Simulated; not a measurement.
# Fe2C: a trial structure relaxed, part 2 of 2

Aim: relax Fe2C from this start, cuprite type (Pn-3m, No. 224), and see where it ends.

DFT PBE, scalar-relativistic, plane waves, PAW.

### 4 The relaxation


input.yaml reads:

```yaml
crystal:
  lattice:
    - [4.1559744156, 0.0, 0.0]
    - [0.0, 4.1559744156, 0.0]
    - [0.0, 0.0, 4.1559744156]
  atoms:
    - { symbol: Fe, position: [0.25, 0.25, 0.25], spin: 2.05 }
    - { symbol: Fe, position: [0.25, 0.75, 0.75], spin: 2.05 }
    - { symbol: Fe, position: [0.75, 0.75, 0.25], spin: 2.05 }
    - { symbol: Fe, position: [0.75, 0.25, 0.75], spin: 2.05 }
    - { symbol: C, position: [0.0, 0.0, 0.0], spin: -0.15 }
    - { symbol: C, position: [0.5, 0.5, 0.5], spin: -0.15 }
basis:
  ecutwfc: 420
kpoints:
  mp_grid: { grid: [10, 10, 10] }
hamiltonian:
  xc: pbe
scf:
  occupations: { method: gaussian, width: 0.1 }
output:
  forces: true
  stress: true
  eigenvalues: true
  populations: true
magnetization:
  spin_polarized: true
relax:
  adjacent_minimum: "off"
  f_tol: 0.01
  max_steps: 80
  cell: { stress_tol: 0.05 }
```

Launch:

```bash
> dft run input.yaml --threads 1 --pin off --max-ram 2560MiB --backend cpu --events-out ev --progress --plain --runs-dir out
```

Output, shortened:

```text
Warning: RAYON_NUM_THREADS=1 ignored (pool sized by the plan → 1); use --threads N
[...]
Pseudopotentials: kind: paw
Pseudopotential: Fe, paw, valence charge 16, recommended cutoff 420 eV (normal), Fe.paw
Pseudopotential: C, paw, valence charge 4, recommended cutoff 420 eV (normal), C.paw
Functional definition: PBE
[...]
Crystal: 6 atoms, lattice volume = 71.783 Å³
Basis set: ecut = 420 eV, 1365 PW (Γ), exchange–correlation on 60×60×60 points (8 copies of the dense FFT grid, shifted against one another)
Bands: 49, of which v1, the nominal top of the filled ones, is band 36 counted from 1 (35 counted from 0)
Symmetry: 48 space group operations
Space group: Pn-3m (ITA 224), of the structure as read, at distance tolerance 4.2e-5 Å
Magnetic group: BNS 224.110 (UNI 1612), of the structure as read, at distance tolerance 4.2e-5 Å
k-points: 56 of 1000
[...]
Starting moments: Σ|m| = 8.5 μB on 6 of 6 sites
[...]
  cell:  # Å, volume = 71.7712 Å³
    - [4.155755526434194, 0.0, -4.012354050806741e-36]
    - [-8.024708101613482e-36, 4.155755526434194, 0.0]
    - [0.0, 0.0, 4.155755526434194]
  atoms:
    - { symbol: Fe, position: [0.24999999999999997, 0.24999999999999997, 0.24999999999999997] }
    - { symbol: Fe, position: [0.24999999999999997, 0.7499999999999999, 0.7499999999999999] }
    - { symbol: Fe, position: [0.7499999999999999, 0.7499999999999999, 0.24999999999999997] }
    - { symbol: Fe, position: [0.7499999999999999, 0.24999999999999997, 0.7499999999999999] }
    - { symbol: C, position: [-1.6895242575496177e-36, 4.424944484058523e-37, -5.040916869623486e-37] }
    - { symbol: C, position: [0.49999999999999994, 0.49999999999999994, 0.49999999999999994] }
--- Löwdin populations: 6 sites ---
  site symbol       q [e]    m [muB]
     0     Fe     15.4925     2.1081
     1     Fe     15.4925     2.1081
     2     Fe     15.4925     2.1081
     3     Fe     15.4925     2.1081
     4      C      4.7468    -0.2098
     5      C      4.7468    -0.2098
  spilling = 0.007451 (of n_electrons = 72.000000)
```

Wall time 1.9 min (1 thread of AMD EPYC 7R43 (Zen 3), shared host); peak memory 0.62 GiB.

The steps of the relaxation:

```csv
step,E - E(step 1) (eV/cell),largest force component (eV/Å),pressure (GPa),volume (Å³)
1,0.0000,0.0000,-0.05,71.78
2,0.0000,0.0000,-0.02,71.77
3,0.0000,0.0000,-0.02,71.77
```

Step 1 is the start. Step 3 repeats the geometry before it on a plane-wave basis chosen anew for that cell, so its energy need not be comparable with the rows above.

|  | before | after | change |
| --- | --- | --- | --- |
| a (Å) | 4.156 | 4.156 | 0.0 % |
| b (Å) | 4.156 | 4.156 | 0.0 % |
| c (Å) | 4.156 | 4.156 | 0.0 % |
| volume (Å³/atom) | 11.96 | 11.96 | 0.0 % |
| shortest distance (Å) | 1.800 | 1.799 | 0.0 % |
| space group (0.01 Å) | Pn-3m | Pn-3m | same |

The run keeps the 48 symmetry operations of the start, so it could not have lowered the symmetry.

Site by site:

| atom | moment in the atom's sphere (μB) | Löwdin electrons |
| --- | --- | --- |
| Fe1 | 1.84 | 15.49 |
| Fe2 | 1.84 | 15.49 |
| Fe3 | 1.84 | 15.49 |
| Fe4 | 1.84 | 15.49 |
| C5 | -0.14 | 4.75 |
| C6 | -0.14 | 4.75 |

The Löwdin counts miss 0.54 of the 72 electrons, which the atomic orbitals do not span, so they are no charges.

### 5 Changed: mp_grid.shift [0.5, 0.5, 0.5]

input.yaml reads:

```yaml
crystal:
  lattice:
    - [4.1557555264, 0.0, 0.0]
    - [0.0, 4.1557555264, 0.0]
    - [0.0, 0.0, 4.1557555264]
  atoms:
    - { symbol: Fe, position: [0.25, 0.25, 0.25], spin: 2.05 }
    - { symbol: Fe, position: [0.25, 0.75, 0.75], spin: 2.05 }
    - { symbol: Fe, position: [0.75, 0.75, 0.25], spin: 2.05 }
    - { symbol: Fe, position: [0.75, 0.25, 0.75], spin: 2.05 }
    - { symbol: C, position: [0.0, 0.0, 0.0], spin: -0.15 }
    - { symbol: C, position: [0.5, 0.5, 0.5], spin: -0.15 }
basis:
  ecutwfc: 420
kpoints:
  mp_grid: { grid: [10, 10, 10], shift: [0.5, 0.5, 0.5] }
hamiltonian:
  xc: pbe
scf:
  occupations: { method: gaussian, width: 0.1 }
output:
  forces: true
  eigenvalues: true
  stress: true
magnetization:
  spin_polarized: true
```

Launch:

```bash
> dft run input.yaml --threads 1 --pin off --max-ram 2560MiB --backend cpu --events-out ev --progress --plain --runs-dir out
```

Output:

```text
Warning: RAYON_NUM_THREADS=1 ignored (pool sized by the plan → 1); use --threads N
[... 9 set-up lines as earlier in the session ...]
Crystal: 6 atoms, lattice volume = 71.771 Å³
Basis set: ecut = 420 eV, 1365 PW (Γ), exchange–correlation on 60×60×60 points (8 copies of the dense FFT grid, shifted against one another)
Bands: 49, of which v1, the nominal top of the filled ones, is band 36 counted from 1 (35 counted from 0)
[... 2 set-up lines as earlier in the session ...]
Magnetic group: BNS 224.110 (UNI 1612), of the structure as read, at distance tolerance 4.2e-5 Å
k-points: 35 of 1000
[... 6 set-up lines as earlier in the session ...]
Starting moments: Σ|m| = 8.5 μB on 6 of 6 sites
[... 2 set-up lines as earlier in the session ...]
iter 1 solved again at ethr=2.41e-3 eV; its pass at ethr=3.10e-3 eV (dr2=1.74e0 eV) is discarded
SCF iter   1: F=—  HF=-18405.351446 eV  |F-HF|=—  |Δ(HF+E_count)|=         —  Δρ=4.94e-2 (↑4.01e-2 ↓4.94e-2)  dr2=1.74e0  dr2_m=8.63e-1  M=8.040 μB ∫|m|=8.870 μB  β_m=0.30  ethr=2.41e-3  ⟨swp⟩=1.7  Hψ=14837  notcnv=0
Mixer restart at iter 1: flushing history
preconditioner: auto → Kerker (q_TF=auto, 2.730 Å⁻¹)  [metal: Δε(μ)=0.010 eV  Ē_g=7.165 eV  σ=0.100 eV  W_gap=0.06  n_scr=26 (ndim 8)  ℏωp=27.7 eV  f_vac=0.000  D(μ)=6.66/eV (n_scr^D=80)]
spin=Collinear: Kerker preconditioning applied to the charge; magnetization (m = ρ↑ − ρ↓) channel mixes plain (no charge-response kernel on spin).
SCF iter   2: F=—  HF=-18411.167267 eV  |F-HF|=—  |Δ(HF+E_count)|=    5.82e0  Δρ=3.53e-2 (↑3.39e-2 ↓3.53e-2)  dr2=1.35e0  dr2_m=5.15e-1  M=8.104 μB ∫|m|=8.946 μB  β_m=0.65  ethr=2.41e-3  ⟨swp⟩=2.0  Hψ=4214  notcnv=0
SCF iter   3: F=—  HF=-18418.630017 eV  |F-HF|=—  |Δ(HF+E_count)|=    7.46e0  Δρ=1.30e-2 (↑1.30e-2 ↓9.89e-3)  dr2=3.86e-1  dr2_m=5.59e-3  M=8.093 μB ∫|m|=8.978 μB  β_m=0.65  ethr=1.87e-3  ⟨swp⟩=3.0  Hψ=6479  notcnv=0  defer=287
SCF iter   4: F=—  HF=-18418.444291 eV  |F-HF|=—  |Δ(HF+E_count)|=   1.86e-1  Δρ=8.82e-3 (↑6.34e-3 ↓8.82e-3)  dr2=1.49e-1  dr2_m=3.14e-3  M=8.066 μB ∫|m|=8.982 μB  β_m=0.68  ethr=5.36e-4  ⟨swp⟩=2.4  Hψ=5549  notcnv=0  defer=328
SCF iter   5: F=—  HF=-18418.489167 eV  |F-HF|=—  |Δ(HF+E_count)|=   4.49e-2  Δρ=2.88e-3 (↑2.24e-3 ↓2.88e-3)  dr2=1.23e-2  dr2_m=7.71e-4  M=8.019 μB ∫|m|=8.948 μB  β_m=0.84  ethr=2.08e-4  ⟨swp⟩=2.1  Hψ=4961  notcnv=0  defer=327
SCF iter   6: F=—  HF=-18418.497574 eV  |F-HF|=—  |Δ(HF+E_count)|=   8.41e-3  Δρ=7.78e-4 (↑4.69e-4 ↓7.78e-4)  dr2=5.57e-4  dr2_m=1.07e-4  M=7.991 μB ∫|m|=8.935 μB  β_m=0.90  ethr=1.71e-5  ⟨swp⟩=2.0  Hψ=4735  notcnv=0  defer=327
SCF iter   7: F=—  HF=-18418.497605 eV  |F-HF|=—  |Δ(HF+E_count)|=   3.11e-5  Δρ=3.38e-4 (↑3.38e-4 ↓2.99e-4)  dr2=1.92e-4  dr2_m=2.53e-6  M=7.992 μB ∫|m|=8.935 μB  β_m=0.95  ethr=7.73e-7  ⟨swp⟩=2.0  Hψ=4847  notcnv=0  defer=327
SCF iter   8: F=—  HF=-18418.497682 eV  |F-HF|=—  |Δ(HF+E_count)|=   7.71e-5  Δρ=1.30e-4 (↑1.24e-4 ↓1.30e-4)  dr2=2.93e-5  dr2_m=9.51e-8  M=7.993 μB ∫|m|=8.935 μB  β_m=0.98  ethr=2.66e-7  ⟨swp⟩=2.0  Hψ=4669  notcnv=0  defer=327
SCF iter   9: F=—  HF=-18418.497681 eV  |F-HF|=—  |Δ(HF+E_count)|=   1.26e-6  Δρ=1.62e-5 (↑1.62e-5 ↓1.29e-5)  dr2=5.99e-7  dr2_m=6.90e-9  M=7.993 μB ∫|m|=8.936 μB  β_m=0.99  ethr=4.06e-8  ⟨swp⟩=2.0  Hψ=4779  notcnv=0  defer=327
SCF iter  10: F=—  HF=-18418.497681 eV  |F-HF|=—  |Δ(HF+E_count)|=   1.12e-7  Δρ=1.02e-5 (↑1.02e-5 ↓1.00e-5)  dr2=2.36e-7  dr2_m=1.15e-9  M=7.993 μB ∫|m|=8.936 μB  β_m=0.99  ethr=8.31e-10  ⟨swp⟩=2.5  Hψ=5060  notcnv=0  defer=327
SCF iter  11: F=-18418.497681 eV  HF=-18418.497681 eV  |F-HF|=6.72e-9  |Δ(HF+E_count)|=   3.62e-8  Δρ=2.54e-6 (↑2.22e-6 ↓2.54e-6)  dr2=1.21e-8  dr2_m=1.40e-10  M=7.993 μB ∫|m|=8.936 μB  ethr=1.39e-10  ⟨swp⟩=8.6  Hψ=14588  notcnv=0
SCF 1 converged in 11 iterations: F = -18418.497681 eV  dr2 = 1.21e-8
SCF converged after 11 iterations
Magnetization: 7.9933 μB (39.9966 up, 32.0034 down)
Absolute magnetization: 8.9358 μB (∫|ρ↑−ρ↓|, with the PAW one-centre terms)
Spin contamination: 0.2116 ħ² per cell (⟨S²⟩ above its minimum at these occupations)
Per-site moments (μB) at R_I (Å): [(1.8530147532932972, 0.7422916581671194), (1.853014753293298, 0.7422916581671194), (1.8530147532932977, 0.7422916581671194), (1.853014753293298, 0.7422916581671194), (-0.1328241498341825, 0.7422916581671194), (-0.13282414983418245, 0.7422916581671194)]
Free energy (F): -18418.497681 eV
Harris-Foulkes:  -18418.497681 eV  (|F-HF|=6.72e-9)
Internal energy: -18418.467188 eV  (E = F + TS)
E sigma→0 (E₀):  -18418.482434 eV
Entropy (-TS):   -0.030493 eV (-5.082 meV/atom)
Fermi energy:    13.126655 eV
--- Per-component energies (eV) ---
  E_band       = -1171.646357
  E_kinetic    = 1573.693048
  E_local      = -10264.424492  (includes V_loc(G=0)·N_el)
  E_nonlocal   = 932.690393
  E_hartree    = 4256.548812
  E_xc         = -563.040213
  E_vxc        = -719.958722  (∫ρ·V_xc dr)
  E_paw        = -5662.621453  (= ΣΔE_a)
  E_vpaw       = -1206.758248  (= ΣTr[D̂ρ^β])
  E_aug_tail   = 0.003948  (compensation charges beyond the density's cutoff)
  E_ewald      = -8691.317230
  E_smearing   = -0.030493  (= −TS)
  E_closure    = 0.000000  (closes the sum)
  Σ components = -18418.497681   (vs F -18418.497681, Δ=0.00e0)
--- Forces (eV/Å), atoms counted from 1 ---
  atom   1  Fe     0.00000000     0.00000000    -0.00000000
  atom   2  Fe     0.00000000    -0.00000000    -0.00000000
  atom   3  Fe     0.00000000    -0.00000000     0.00000000
  atom   4  Fe     0.00000000    -0.00000000     0.00000000
  atom   5  C      0.00000000     0.00000000    -0.00000000
  atom   6  C     -0.00000000    -0.00000000     0.00000000
  max |Σ_I F_I| component: 3.18e-28 eV/Å
--- Stress (GPa, compression-positive) ---
        0.204451       0.000000      -0.000000
        0.000000       0.204451       0.000000
        0.000000       0.000000       0.204451
  P = ⅓ Tr σ = 0.2045 GPa (2.045 kbar)
--- Band table (eV; the first three rows and the last of 70) ---
  k-point 0 ↑: bands = ["-75.2160", "-75.2032", "-75.2032", "-75.2032", "-41.5980", "-41.5263", "-41.5249", "-41.5249", "-41.1716", "-41.1716", "-41.1290", "-41.1290", "-41.1282", "-41.1124", "-41.1110", "-41.1110", "0.2540", "3.4792", "6.6834", "6.6834", "6.7942", "8.3258", "9.6260", "9.6260", "9.9342", "10.0078", "10.0078", "11.1694", "11.1694", "11.3642", "11.3642", "11.4396", "11.5363", "11.5792", "11.5792", "12.0816", "12.0816", "12.1282", "12.4365", "12.5080", "12.5080", "14.1060", "14.1060", "15.6504", "16.0486", "16.0486", "19.9294", "22.8125", "22.8125"]
  k-point 1 ↑: bands = ["-75.2154", "-75.2038", "-75.2032", "-75.2032", "-41.5945", "-41.5298", "-41.5248", "-41.5248", "-41.1695", "-41.1688", "-41.1312", "-41.1284", "-41.1275", "-41.1157", "-41.1117", "-41.1115", "0.3741", "3.2384", "6.7559", "6.8037", "7.0459", "8.4021", "9.5527", "9.6482", "9.7506", "9.8530", "10.0482", "11.0312", "11.0667", "11.1304", "11.2090", "11.4156", "11.4596", "11.5410", "11.5574", "11.8761", "12.0242", "12.0793", "12.4479", "12.9918", "13.0020", "13.2565", "14.4789", "15.6080", "16.0945", "17.2252", "20.0752", "21.8636", "22.5269"]
  k-point 2 ↑: bands = ["-75.2142", "-75.2050", "-75.2032", "-75.2032", "-41.5879", "-41.5365", "-41.5247", "-41.5246", "-41.1656", "-41.1635", "-41.1352", "-41.1274", "-41.1264", "-41.1212", "-41.1130", "-41.1129", "0.6083", "2.8334", "6.9652", "7.0387", "7.4079", "8.5256", "9.3654", "9.3750", "9.4429", "9.8329", "10.0602", "10.8809", "10.9332", "11.0168", "11.2167", "11.2536", "11.3952", "11.4725", "11.4817", "11.6979", "11.9271", "12.0222", "12.3570", "12.5471", "13.5797", "13.6151", "14.9108", "15.5122", "16.2923", "18.6012", "20.3265", "20.7884", "22.2187"]
  k-point 34 ↓: bands = ["-72.8055", "-72.8039", "-72.8037", "-72.8037", "-39.5356", "-39.4484", "-39.4468", "-39.4468", "-38.6903", "-38.6903", "-38.6895", "-38.6283", "-38.6283", "-38.6260", "-38.6260", "-38.6259", "1.1187", "2.8786", "7.5928", "7.5945", "7.5945", "9.5262", "9.5262", "9.5662", "10.8791", "10.9262", "10.9262", "12.3192", "12.3192", "12.9813", "12.9813", "13.0136", "13.5228", "13.5587", "13.5587", "13.9401", "13.9548", "13.9548", "14.3316", "14.3316", "15.5939", "15.8682", "15.8961", "15.8961", "18.3997", "18.3997", "18.4582", "22.8095", "22.9951"]
```

Run time: 41 s. Hardware: 1 thread of AMD EPYC 7R43 (Zen 3), shared host; peak memory 0.57 GiB.

| run | ending | energy change | pressure (GPa) | gap (eV) | abs. moment (μB) | force (eV/Å) | cycles | time |
| --- | --- | --- | --- | --- | --- | --- | --- | --- |
| step 4 | converged | 0 | 0.0 | 0.00 | 8.90 | 0.00 | - | 1.9 min |
| variant | converged | +0.9 meV/atom | 0.2 | 0.00 | 8.94 | 0.00 | 11 | 41 s |

Changing the k-point mesh moves the energy by +0.9 meV/atom. Sampling errors of the energy have no fixed sign.

### 6 Results

What follows sums up all 2 parts. Changes of volume or cell count from the first structure of part 1.

Formation energies count from the elements, computed with the same settings in runs not shown here.

| quantity | value |
| --- | --- |
| cell | a = 4.156 Å, b = 4.156 Å, c = 4.156 Å, α = 90.00°, β = 90.00°, γ = 90.00° |
| space group | Pn-3m (No. 224) |
| volume | 11.96 Å³/atom |
| gap on the mesh | none (metal) |
| formation energy from the elements | +0.890 eV/atom |
| largest moment | 1.84 μB |

In words: The space group stayed Pn-3m, and from the first guess the volume went from 9.37 to 11.96 Å³/atom. The formation energy of +0.89 eV/atom is positive, so the elements lie lower than this structure; another structure of the compound can lie lower.
